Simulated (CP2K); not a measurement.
**LiBr (SMILES [Li][Br]) at PBE/TZV2P-MOLOPT-PBE-GTH (core potential)**

What is the energy change on altering one bond length of LiBr at PBE/TZV2P-MOLOPT-PBE-GTH (core potential)? 

Program for the calculation: CP2K 2026.2.

1 further run of the same task is left out (set aside as unsound or not needed).

### Step 1. The molecule

LiBr: 2 atoms, total charge 0, spin state singlet. SMILES: `[Li][Br]`. Geometry: relaxed at PBE0-D4/def2-TZVP.

Bond lengths: Li1–Br2 2.172 Å.

### Step 2. The energy at PBE/TZV2P-MOLOPT-PBE-GTH (core potential)

molecule.inp reads:

```
&GLOBAL
 PROJECT_NAME molecule
 RUN_TYPE ENERGY
 PRINT_LEVEL MEDIUM
&END GLOBAL
&FORCE_EVAL
 METHOD Quickstep
 &DFT
  BASIS_SET_FILE_NAME BASIS_MOLOPT_UZH
  POTENTIAL_FILE_NAME POTENTIAL_UZH
  CHARGE 0
  MULTIPLICITY 1
  &QS
   METHOD GPW
   EPS_DEFAULT 1.0E-10
  &END QS
  # plane-wave cutoff in Ry
  &MGRID
   CUTOFF 400
   REL_CUTOFF 50
   NGRIDS 4
  &END MGRID
  # cluster boundary conditions
  &POISSON
   PERIODIC NONE
   POISSON_SOLVER MULTIPOLE
  &END POISSON
  &SCF
   SCF_GUESS ATOMIC
   EPS_SCF 1.0E-06
   MAX_SCF 100
   ADDED_MOS 5
   &DIAGONALIZATION
    ALGORITHM STANDARD
   &END DIAGONALIZATION
   &MIXING
    METHOD BROYDEN_MIXING
    ALPHA 0.3
    NBUFFER 4
   &END MIXING
  &END SCF
  # functional
  &XC
   &XC_FUNCTIONAL PBE
   &END XC_FUNCTIONAL
  &END XC
  # extra output
  &PRINT
   &MOMENTS
    PERIODIC F
    REFERENCE COM
    MAX_MOMENT 1
   &END MOMENTS
   &MO ON
    ENERGIES T
    OCCUPATION_NUMBERS T
    NDIGITS 6
    &EACH
     QS_SCF 0
    &END EACH
    ADD_LAST NUMERIC
   &END MO
   &HIRSHFELD OFF
   &END HIRSHFELD
  &END PRINT
 &END DFT
 &SUBSYS
  # box in angstrom
  &CELL
   ABC [angstrom] 11.2 10 10.4
   PERIODIC NONE
  &END CELL
  &COORD
   Li    -0.910300     0.277700    -0.476100
   Br     0.939700    -0.337900     0.480100
  &END COORD
  &TOPOLOGY
   &CENTER_COORDINATES
   &END CENTER_COORDINATES
  &END TOPOLOGY
  &KIND Li
   BASIS_SET TZV2P-MOLOPT-PBE-GTH-q3
   POTENTIAL GTH-PBE-q3
  &END KIND
  &KIND Br
   BASIS_SET TZV2P-MOLOPT-PBE-GTH-q7
   POTENTIAL GTH-PBE-q7
  &END KIND
 &END SUBSYS
&END FORCE_EVAL
```

On the command line:

```sh
$ OMP_NUM_THREADS=1 cp2k.psmp molecule.inp > molecule.out
```

Standard output:

```text
CP2K| version string:                                       CP2K version 2026.2
 CP2K| Input file name                                              molecule.inp

 GLOBAL| Basis set file name                                    BASIS_MOLOPT_UZH
 GLOBAL| Potential file name                                       POTENTIAL_UZH
 GLOBAL| Coordinate file name                                      __STD_INPUT__
 GLOBAL| Method name                                                        CP2K
 GLOBAL| Project name                                                   molecule
 GLOBAL| Run type                                                         ENERGY
 GLOBAL| FFT library                                                       FFTW3
 GLOBAL| Diagonalization library                                       ScaLAPACK
 GLOBAL| Global print level                                               MEDIUM
 GLOBAL| Total number of message passing processes                             1
 GLOBAL| Number of threads for this process                                    1
 GLOBAL| CPU model name                                                  UNKNOWN

 CELL| Volume [angstrom^3]:                                          1164.800000
 CELL| Vector a [angstrom]:      11.200     0.000     0.000   |a| =    11.200000
 CELL| Vector b [angstrom]:       0.000    10.000     0.000   |b| =    10.000000
 CELL| Vector c [angstrom]:       0.000     0.000    10.400   |c| =    10.400000
 CELL| Angle (b,c), alpha [degree]:                                    90.000000
 CELL| Angle (a,c), beta  [degree]:                                    90.000000
 CELL| Angle (a,b), gamma [degree]:                                    90.000000
 CELL| Numerically orthorhombic:                                             YES
 CELL| Periodicity                                                          NONE

 GENERATE|  Preliminary Number of Bonds generated:                             0
 GENERATE|  Achieved consistency in connectivity generation.

 PW_GRID| Information for grid number                                          1
 PW_GRID| Cutoff [a.u.]                                                     25.4
 PW_GRID| spherical cutoff:                                                   NO
 PW_GRID|   Bounds   1              0      49                Points:          50
 PW_GRID|   Bounds   2              0      49                Points:          50
 PW_GRID|   Bounds   3              0      49                Points:          50
 PW_GRID| Volume element (a.u.^3)  0.6288E-01     Volume (a.u.^3)      7860.4601
 PW_GRID| Grid span                                                    HALFSPACE

 DFT| Spin restricted Kohn-Sham (RKS) calculation                            RKS
 DFT| Multiplicity                                                             1
 DFT| Number of spin states                                                    1
 DFT| Charge                                                                   0
 DFT| Self-interaction correction (SIC)                                       NO
 DFT| Cutoffs: density                                              1.000000E-10
 DFT|          gradient                                             1.000000E-10
 DFT|          tau                                                  1.000000E-10
 DFT|          cutoff_smoothing_range                               0.000000E+00
 DFT| XC density smoothing                                                  NONE
 DFT| XC derivatives                                                          PW

 FUNCTIONAL| PBE:

 QS| Method:                                                                 GPW
 QS| Density plane wave grid type                        NON-SPHERICAL FULLSPACE
 QS| Number of grid levels:                                                    4
 QS| Density cutoff [a.u.]:                                                200.0
 QS| Multi grid cutoff [a.u.]: 1) grid level                               200.0
 QS|                           2) grid level                                66.7
 QS|                           3) grid level                                22.2
 QS|                           4) grid level                                 7.4
 QS| Grid level progression factor:                                          3.0
 QS| Relative density cutoff [a.u.]:                                        25.0
 QS| Interaction thresholds: eps_pgf_orb:                                1.0E-05
 QS|                         eps_filter_matrix:                          0.0E+00
 QS|                         eps_core_charge:                            1.0E-12
 QS|                         eps_rho_gspace:                             1.0E-10
 QS|                         eps_rho_rspace:                             1.0E-10
 QS|                         eps_gvg_rspace:                             1.0E-05
 QS|                         eps_ppl:                                    1.0E-02
 QS|                         eps_ppnl:                                   1.0E-07

 ATOMIC KIND INFORMATION

  1. Atomic kind: Li                                    Number of atoms:       1

     Orbital Basis Set                                   TZV2P-MOLOPT-PBE-GTH-q3

       Number of orbital shell sets:                                           1
       Number of orbital shells:                                               7
       Number of primitive Cartesian functions:                                5
[... 107 lines left out ...]
  Step     Update method      Time    Convergence         Total energy    Change
[... 1 line left out ...]
  Decoupling Energy:                                               0.0000027473
[... 1 line left out ...]
  Decoupling Energy:                                               0.0000475310
[... 1 line left out ...]
  Decoupling Energy:                                               0.0002927055
[... 1 line left out ...]
  Decoupling Energy:                                               0.0006187558
[... 1 line left out ...]
  Decoupling Energy:                                               0.0008359255
[... 1 line left out ...]
  Decoupling Energy:                                               0.0009342745
[... 1 line left out ...]
  Decoupling Energy:                                               0.0009836455
[... 1 line left out ...]
  Decoupling Energy:                                               0.0009877890
[... 1 line left out ...]
  Decoupling Energy:                                               0.0009769115
[... 1 line left out ...]
  Decoupling Energy:                                               0.0009810317
[... 1 line left out ...]
  Decoupling Energy:                                               0.0009768648
[... 1 line left out ...]
  Decoupling Energy:                                               0.0009701887
[... 1 line left out ...]
  Decoupling Energy:                                               0.0009705336
[... 1 line left out ...]
  Decoupling Energy:                                               0.0009716206
[... 1 line left out ...]
  Decoupling Energy:                                               0.0009721318
[... 1 line left out ...]
  Decoupling Energy:                                               0.0009722830
[... 1 line left out ...]
  Decoupling Energy:                                               0.0009723335
[... 1 line left out ...]
  Decoupling Energy:                                               0.0009722211
[... 1 line left out ...]
  Decoupling Energy:                                               0.0009721148
[... 1 line left out ...]
  Decoupling Energy:                                               0.0009719788
[... 1 line left out ...]
  Decoupling Energy:                                               0.0009719100
[... 1 line left out ...]
  Decoupling Energy:                                               0.0009718961
[... 1 line left out ...]
  Decoupling Energy:                                               0.0009718998
[... 1 line left out ...]
  Decoupling Energy:                                               0.0009719117
[... 1 line left out ...]
  Decoupling Energy:                                               0.0009719190
[... 2 lines left out ...]
  *** SCF run converged in    25 steps ***

  Electronic density on regular grids:        -10.0000000000       -0.0000000000
  Core density on regular grids:                9.9999999984       -0.0000000016
  Total charge density on r-space grids:       -0.0000000016
  Total charge density g-space grids:          -0.0000000016

  Overlap energy of the core charge distribution:               0.00000000075923
  Self energy of the core charge distribution:                -33.97214032479733
  Core Hamiltonian energy:                                      6.50099755630667
  Hartree energy:                                              10.99752166625544
  Exchange-correlation energy:                                 -4.46159429901404

  Total energy:                                               -20.93521540049002

 MO| EIGENVALUES AND OCCUPATION NUMBERS
 MO|
 MO|  Index      Eigenvalue [a.u.]        Eigenvalue [eV]             Occupation
 MO|      1              -1.907643             -51.909599               2.000000
 MO|      2              -0.641715             -17.461942               2.000000
 MO|      3              -0.227299              -6.185110               2.000000
[... 6 lines of this table left out ...]
 MO|     10               0.156979               4.271615               0.000000
 MO| Sum:                                                              10.000000
 MO| E(Fermi):           -0.203086 a.u.         -5.526246 eV
 MO| Band gap:            0.139940 a.u.          3.807956 eV

 !-----------------------------------------------------------------------------!
                     Mulliken Population Analysis

 #  Atom  Element  Kind  Atomic population                           Net charge
       1     Li       1          2.410440                              0.589560
       2     Br       2          7.589560                             -0.589560
 # Total charge                             10.000000                 -0.000000

 !-----------------------------------------------------------------------------!

 ELECTRIC/MAGNETIC MOMENTS
  Reference Point [Bohr]             12.05104924      8.95994978     10.58563479
  Charges
    Electronic=    -10.00000000    Core=    10.00000000    Total=    -0.00000000
  Dipoles are based on the traditional operator.
  Dipole moment [Debye]
    X= -0.5842350E+01 Y=  0.1955653E+01 Z= -0.3029653E+01  Total=      6.8655974

 ENERGY| Total FORCE_EVAL ( QS ) energy [hartree]            -20.935215400490019

 MEMORY| Estimated peak process memory [MiB]                                1266

 -------------------------------------------------------------------------------
 ----                             MULTIGRID INFO                            ----
 -------------------------------------------------------------------------------
 count for grid        1:           6003          cutoff [a.u.]          200.00
 count for grid        2:           8949          cutoff [a.u.]           66.67
 count for grid        3:           3342          cutoff [a.u.]           22.22
 count for grid        4:           2215          cutoff [a.u.]            7.41
 total gridlevel count  :          20509

 -------------------------------------------------------------------------------
 -                                                                             -
 -                                T I M I N G                                  -
 -                                                                             -
 -------------------------------------------------------------------------------
 SUBROUTINE                       CALLS  ASD         SELF TIME        TOTAL TIME
                                MAXIMUM       AVERAGE  MAXIMUM  AVERAGE  MAXIMUM
 CP2K                                 1  1.0    0.160    0.160   74.412   74.412
 qs_energies                          1  2.0    0.000    0.000   73.531   73.531
 scf_env_do_scf                       1  3.0    0.000    0.000   72.525   72.525
 scf_env_do_scf_inner_loop           25  4.0    0.002    0.002   72.525   72.525
 qs_ks_update_qs_env                 25  5.0    0.000    0.000   52.760   52.760
 rebuild_ks_matrix                   25  6.0    0.000    0.000   52.759   52.759
 qs_ks_build_kohn_sham_matrix        25  7.0    0.004    0.004   52.759   52.759
 fft_wrap_pw1pw2                    455 10.1    0.009    0.009   46.834   46.834
 fft_wrap_pw1pw2_200                302 11.4    3.572    3.572   45.546   45.546
 qs_vxc_create                       25  8.0    0.001    0.001   41.823   41.823
 xc_vxc_pw_create                    25  9.0    0.329    0.329   41.822   41.822
 fft3d_s                            456 12.1   28.221   28.221   28.232   28.232
 xc_pw_derive                       150 11.0    0.002    0.002   24.992   24.992
 xc_rho_set_and_dset_create          25 10.0    0.412    0.412   23.374   23.374
 xc_pw_divergence                    25 10.0    0.001    0.001   17.987   17.987
 -------------------------------------------------------------------------------

 -------------------------------------------------------------------------------
```

Run time: 75 s. Hardware: 1 thread of Arm Neoverse N1, shared host; peak memory 1.3 GiB.

[end of part 1 of 2]
